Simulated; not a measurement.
# CHGaP (quartet): geometry optimisation

Computed with an electronic-structure code, Gaussian basis. Level: UKS PBE0/def2-TZVP.

### 1 Starting geometry

4 atoms, charge 0, spin multiplicity 4.

Atoms are counted from 1 here; the program's logs count them from 0.

Bond lengths: C1–Ga2 1.960 Å, Ga2–P3 2.369 Å, P3–H4 1.411 Å. Angles: C1–Ga2–P3 175.5°, Ga2–P3–H4 88.8°.

The start was built by rule and, where that kept it together, relaxed with GFN2-xTB. Sticks and bond lists go by distance. No spin-orbit coupling is included. 

### 2 The run

Contents of in.yaml:

```yaml
crystal:
  periodic: [false, false, false]
  atoms:
    - {symbol: C, position_ang: [-2.681203, -0.107528, -0.000491]}
    - {symbol: Ga, position_ang: [-0.724512, -0.218004, -0.000585]}
    - {symbol: P, position_ang: [1.622267, -0.538163, -0.001678]}
    - {symbol: H, position_ang: [1.783448, 0.863695, 0.002754]}
basis:
  gaussian: {orbitals: def2-TZVP}
magnetization: {spin_polarized: true, initial_magnetization: 3}
hamiltonian: {xc: pbe0}
relax: {f_tol: 0.004, max_steps: 80}
```

The run is started by

```sh
$ dft run in.yaml --threads 1 --pin off --events-out ev --progress --plain --max-ram 2176MiB
```

Q: Estimate wall time and peak memory on 1 thread of AMD EPYC 9R45, shared host.

About 21 s, with a peak of 0.34 GiB.
